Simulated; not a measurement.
# LaTl: a line through a two-coordinate scan, part 2 of 2

Aim: follow the energy of LaTl (Pm-3m, No. 221; 2 atoms in the cell) along one coordinate, volume per atom, with the other held at c/a of the conventional cell = 1.518.

DFT PBEsol, scalar-relativistic, plane waves, PAW. The steps go on from the part before.

### 7 Changing settings: mp_grid.grid [8, 8, 8]

File input.yaml:

```yaml
crystal:
  lattice:
    - [3.3493246672, 0.0, 0.0]
    - [0.0, 3.3493246672, 0.0]
    - [0.0, 0.0, 5.0832700473]
  atoms:
    - { symbol: La, position: [0.0, 0.0, 0.0] }
    - { symbol: Tl, position: [0.5, 0.5, 0.5] }
basis:
  ecutwfc: 420
kpoints:
  mp_grid: { grid: [8, 8, 8] }
hamiltonian:
  xc: pbesol
scf:
  occupations: { method: gaussian, width: 0.15 }
output:
  forces: true
  eigenvalues: true
  stress: true
```

The run is started by

```bash
> dft run input.yaml --threads 2 --pin off --max-ram 5120MiB --backend cpu --events-out ev --progress --plain --runs-dir out
```

What it wrote, cut to the lines that bear on the results:

```text
Warning: RAYON_NUM_THREADS=2 ignored (pool sized by the plan → 2); use --threads N
[...]
Pseudopotentials: kind: paw
Pseudopotential: La, paw, valence charge 11, recommended cutoff 420 eV (normal), La.paw
Pseudopotential: Tl, paw, valence charge 13, recommended cutoff 420 eV (normal), Tl.paw
Functional definition: PBEsol
[...]
Crystal: 2 atoms, lattice volume = 57.024 Å³
Basis set: ecut = 420 eV, 1121 PW (Γ), exchange–correlation on 48×48×72 points (8 copies of the dense FFT grid, shifted against one another)
Bands: 16, of which v1, the nominal top of the filled ones, is band 12 counted from 1 (11 counted from 0)
Symmetry: 16 space group operations
Space group: P4/mmm (ITA 123), of the structure as read, at distance tolerance 3.8e-5 Å
k-points: 75 of 512
[...]
SCF iter   1: F=—  HF=-17457.780913 eV  |F-HF|=—  |Δ(HF+E_count)|=         —  Δρ=4.53e-3  dr2=2.40e-2  ethr=1.77e-3  ⟨swp⟩=4.2  Hψ=4855  notcnv=0
[...]
SCF iter   6: F=-17457.775359 eV  HF=-17457.775359 eV  |F-HF|=1.30e-8  |Δ(HF+E_count)|=   6.23e-8  Δρ=8.00e-6  dr2=5.59e-8  ethr=4.17e-10  ⟨swp⟩=6.5  Hψ=6012  notcnv=0
[...]
SCF converged after 6 iterations
Free energy (F): -17457.775359 eV
[...]
E sigma→0 (E₀):  -17457.762385 eV
Entropy (-TS):   -0.025948 eV (-12.974 meV/atom)
Fermi energy:    12.613867 eV
[...]
--- Forces (eV/Å), atoms counted from 1 ---
  atom   1  La     0.00000000    -0.00000000     0.00000000
  atom   2  Tl     0.00000000    -0.00000000     0.00000000
[...]
--- Stress (GPa, compression-positive) ---
        1.695331       0.000000       0.000000
        0.000000       1.695331       0.000000
        0.000000       0.000000      -3.277400
  P = ⅓ Tr σ = 0.0378 GPa (0.378 kbar)
--- Band table (eV; the first three rows and the last of 75) ---
  k-point 0: bands = ["-20.2741", "-4.0757", "-3.0479", "-3.0479", "0.8159", "1.0709", "1.3812", "1.3812", "1.5061", "4.0300", "11.6001", "11.8229", "12.8017", "14.1930", "14.5665", "14.5665"]
[...]
```

Run time: 2.5 s. Hardware: 2 threads of Arm Neoverse V1, shared host; peak memory 0.36 GiB.

```
    run     ending  energy change  pressure (GPa)  gap (eV)  force (eV/Å)  cycles   time
 step 6  converged              0             0.0      0.00          0.00       6  5.3 s
variant  converged  +6.5 meV/atom             0.0      0.00          0.00       6  2.5 s
```

Changing the k-point mesh moves the energy by +6.5 meV/atom. The energy is not variational in the mesh, so the sign tells nothing. Cost: 2.5 s against 5.3 s. These settings are too coarse to quote as the system's properties.

### 8 The run at (30.12 Å³, 1.518)

File input.yaml:

```yaml
crystal:
  lattice:
    - [3.4110891602, 0.0, 0.0]
    - [0.0, 3.4110891602, 0.0]
    - [0.0, 0.0, 5.1770100184]
  atoms:
    - { symbol: La, position: [0.0, 0.0, 0.0] }
    - { symbol: Tl, position: [0.5, 0.5, 0.5] }
basis:
  ecutwfc: 420
kpoints:
  mp_grid: { grid: [12, 12, 12] }
hamiltonian:
  xc: pbesol
scf:
  occupations: { method: gaussian, width: 0.15 }
output:
  forces: true
  stress: true
  eigenvalues: true
```

The run is started by

```bash
> dft run input.yaml --threads 2 --pin off --max-ram 5120MiB --backend cpu --events-out ev --progress --plain --runs-dir out
```

What it wrote, cut to the lines that bear on the results:

```text
[...]
SCF converged after 6 iterations
Free energy (F): -17457.762532 eV
[...]
E sigma→0 (E₀):  -17457.750862 eV
Entropy (-TS):   -0.023340 eV (-11.670 meV/atom)
Fermi energy:    11.792351 eV
[...]
--- Forces (eV/Å), atoms counted from 1 ---
  atom   1  La     0.00000000     0.00000000     0.00000000
  atom   2  Tl     0.00000000    -0.00000000     0.00000000
[...]
--- Stress (GPa, compression-positive) ---
       -0.658591       0.000000       0.000000
        0.000000      -0.658591       0.000000
        0.000000       0.000000      -6.060077
  P = ⅓ Tr σ = -2.4591 GPa (-24.591 kbar)
--- Band table (eV; the first three rows and the last of 196) ---
  k-point 0: bands = ["-21.1989", "-4.9542", "-4.0844", "-4.0844", "0.1651", "0.3954", "0.6548", "0.6548", "0.7637", "3.4726", "10.7499", "11.0422", "11.9044", "13.2578", "13.5792", "13.5792"]
[...]
```

Wall time 5.6 s (2 threads of Arm Neoverse V1, shared host); peak memory 0.45 GiB.

That is 60 meV/atom from the zero.

### 9 The run at (31.73 Å³, 1.518)

input.yaml, as its differences from that of step 8:

```diff
@@ -2,5 +2,5 @@
   lattice:
-    - [3.4110891602, 0.0, 0.0]
-    - [0.0, 3.4110891602, 0.0]
-    - [0.0, 0.0, 5.1770100184]
+    - [3.4706852554, 0.0, 0.0]
+    - [0.0, 3.4706852554, 0.0]
+    - [0.0, 0.0, 5.2674590121]
   atoms:
```

The run is started by

```bash
> dft run input.yaml --threads 2 --pin off --max-ram 5120MiB --backend cpu --events-out ev --progress --plain --runs-dir out
```

What it wrote, cut to the lines that bear on the results:

```text
[...]
SCF converged after 6 iterations
Free energy (F): -17457.694279 eV
[...]
E sigma→0 (E₀):  -17457.681739 eV
Entropy (-TS):   -0.025080 eV (-12.540 meV/atom)
Fermi energy:    11.059252 eV
[...]
--- Forces (eV/Å), atoms counted from 1 ---
  atom   1  La     0.00000000    -0.00000000     0.00000000
  atom   2  Tl     0.00000000     0.00000000     0.00000000
[...]
--- Stress (GPa, compression-positive) ---
       -2.463077       0.000000       0.000000
        0.000000      -2.463077       0.000000
        0.000000       0.000000      -7.833346
  P = ⅓ Tr σ = -4.2532 GPa (-42.532 kbar)
--- Band table (eV; the first three rows and the last of 196) ---
  k-point 0: bands = ["-22.0133", "-5.7401", "-4.9871", "-4.9871", "-0.4575", "-0.2425", "-0.0242", "-0.0242", "0.0641", "2.9607", "10.0087", "10.3687", "11.1111", "12.4376", "12.7194", "12.7194"]
[...]
```

It took 5.8 s on 2 threads of Arm Neoverse V1, shared host; peak memory 0.46 GiB.

Energy on the map's scale: 94 meV/atom.

### 10 Point (33.33 Å³, 1.518)

input.yaml, as its differences from that of step 9:

```diff
@@ -2,5 +2,5 @@
   lattice:
-    - [3.4706852554, 0.0, 0.0]
-    - [0.0, 3.4706852554, 0.0]
-    - [0.0, 0.0, 5.2674590121]
+    - [3.5282888727, 0.0, 0.0]
+    - [0.0, 3.5282888727, 0.0]
+    - [0.0, 0.0, 5.3548840221]
   atoms:
```

The run is started by

```bash
> dft run input.yaml --threads 2 --pin off --max-ram 5120MiB --backend cpu --events-out ev --progress --plain --runs-dir out
```

What it wrote, cut to the lines that bear on the results:

```text
[...]
SCF converged after 6 iterations
Free energy (F): -17457.595296 eV
[...]
E sigma→0 (E₀):  -17457.581949 eV
Entropy (-TS):   -0.026694 eV (-13.347 meV/atom)
Fermi energy:    10.396162 eV
[...]
--- Forces (eV/Å), atoms counted from 1 ---
  atom   1  La    -0.00000000     0.00000000     0.00000000
  atom   2  Tl     0.00000000    -0.00000000    -0.00000000
[...]
--- Stress (GPa, compression-positive) ---
       -3.805970       0.000000       0.000000
        0.000000      -3.805970       0.000000
        0.000000       0.000000      -9.040129
  P = ⅓ Tr σ = -5.5507 GPa (-55.507 kbar)
--- Band table (eV; the first three rows and the last of 196) ---
  k-point 0: bands = ["-22.7595", "-6.4630", "-5.8055", "-5.8055", "-1.0304", "-0.8297", "-0.6449", "-0.6449", "-0.5739", "2.4998", "9.3396", "9.7590", "10.4017", "11.6897", "11.9387", "11.9387"]
[...]
```

Wall time 6.4 s (2 threads of Arm Neoverse V1, shared host); peak memory 0.47 GiB.

Energy on the map's scale: 144 meV/atom.

### 11 The run at (34.94 Å³, 1.518)

input.yaml, as its differences from that of step 10:

```diff
@@ -2,5 +2,5 @@
   lattice:
-    - [3.5282888727, 0.0, 0.0]
-    - [0.0, 3.5282888727, 0.0]
-    - [0.0, 0.0, 5.3548840221]
+    - [3.5841048052, 0.0, 0.0]
+    - [0.0, 3.5841048052, 0.0]
+    - [0.0, 0.0, 5.4395958629]
   atoms:
```

The run is started by

```bash
> dft run input.yaml --threads 2 --pin off --max-ram 5120MiB --backend cpu --events-out ev --progress --plain --runs-dir out
```

What it wrote, cut to the lines that bear on the results:

```text
Warning: RAYON_NUM_THREADS=2 ignored (pool sized by the plan → 2); use --threads N
[...]
[... 4 set-up lines as earlier in the session ...]
[...]
Crystal: 2 atoms, lattice volume = 69.876 Å³
Basis set: ecut = 420 eV, 1359 PW (Γ), exchange–correlation on 48×48×80 points (8 copies of the dense FFT grid, shifted against one another)
Bands: 16, of which v1, the nominal top of the filled ones, is band 12 counted from 1 (11 counted from 0)
[... 1 set-up line as earlier in the session ...]
Space group: P4/mmm (ITA 123), of the structure as read, at distance tolerance 4.1e-5 Å
k-points: 196 of 1728
[...]
SCF iter   1: F=—  HF=-17457.477660 eV  |F-HF|=—  |Δ(HF+E_count)|=         —  Δρ=2.89e-3  dr2=1.18e-2  ethr=1.77e-3  ⟨swp⟩=3.7  Hψ=12048  notcnv=0
[...]
SCF iter   6: F=-17457.474110 eV  HF=-17457.474110 eV  |F-HF|=1.60e-9  |Δ(HF+E_count)|=   5.71e-9  Δρ=5.90e-6  dr2=3.62e-8  ethr=4.17e-10  ⟨swp⟩=6.7  Hψ=16085  notcnv=0
[...]
SCF converged after 6 iterations
Free energy (F): -17457.474110 eV
[...]
E sigma→0 (E₀):  -17457.460007 eV
Entropy (-TS):   -0.028207 eV (-14.104 meV/atom)
Fermi energy:    9.793253 eV
[...]
--- Forces (eV/Å), atoms counted from 1 ---
  atom   1  La    -0.00000000     0.00000000     0.00000000
  atom   2  Tl     0.00000000    -0.00000000    -0.00000000
[...]
--- Stress (GPa, compression-positive) ---
       -4.802751       0.000000       0.000000
        0.000000      -4.802751      -0.000000
        0.000000      -0.000000      -9.830289
  P = ⅓ Tr σ = -6.4786 GPa (-64.786 kbar)
--- Band table (eV; the first three rows and the last of 196) ---
  k-point 0: bands = ["-23.4459", "-7.1303", "-6.5514", "-6.5514", "-1.5602", "-1.3725", "-1.2155", "-1.2155", "-1.1591", "2.0817", "8.7319", "9.2041", "9.7631", "11.0046", "11.2265", "11.2265"]
[...]
```

It took 6.4 s on 2 threads of Arm Neoverse V1, shared host; peak memory 0.47 GiB.

That is 204 meV/atom from the zero.

### 12 What came out

The summary covers parts 1 to 2.

| volume per atom (Å³) | step | energy (meV/atom) | slope (meV/atom per Å³) | pressure (GPa) |
| --- | --- | --- | --- | --- |
| 25.30 | 3 | 119 | −50 | 8.1 |
| 26.91 | 4 | 63 | −21 | 3.4 |
| 28.51 | 6 | 47 | 0 | 0.0 |
| 30.12 | 8 | 60 | 15 | −2.5 |
| 31.73 | 9 | 94 | 27 | −4.3 |
| 33.33 | 10 | 144 | 35 | −5.6 |
| 34.94 | 11 | 204 | 40 | −6.5 |

Energies count from the relaxed crystal. Slopes come from the forces (and the stress, where the cell changes), not from differences of energies.

```
                                                                    run        outcome
step 5, run with starting moments, spin_polarized true (against step 4)   0.0 meV/atom
               step 7, run with mp_grid.grid [8, 8, 8] (against step 6)  +6.5 meV/atom
```

What this shows: Along the line the energy is lowest at 28.51 Å³, 47 meV/atom from the zero. Energies and slopes round the minimum, fitted together, put the minimum at 28.512 Å³, with a curvature of about 11 meV/atom per (Å³)². V·d²E/dV² there is about 51 GPa, a bulk modulus under this line's constraint. The well is lopsided: two grid steps out, the energy rises by 72 meV/atom towards smaller values and 47 meV/atom towards larger ones. The highest point computed, at 34.94 Å³, lies 157 meV/atom above the lowest. This is one cut through a surface in two coordinates; the map's lowest point lies off it. Spin-orbit coupling is left out for La, Tl.
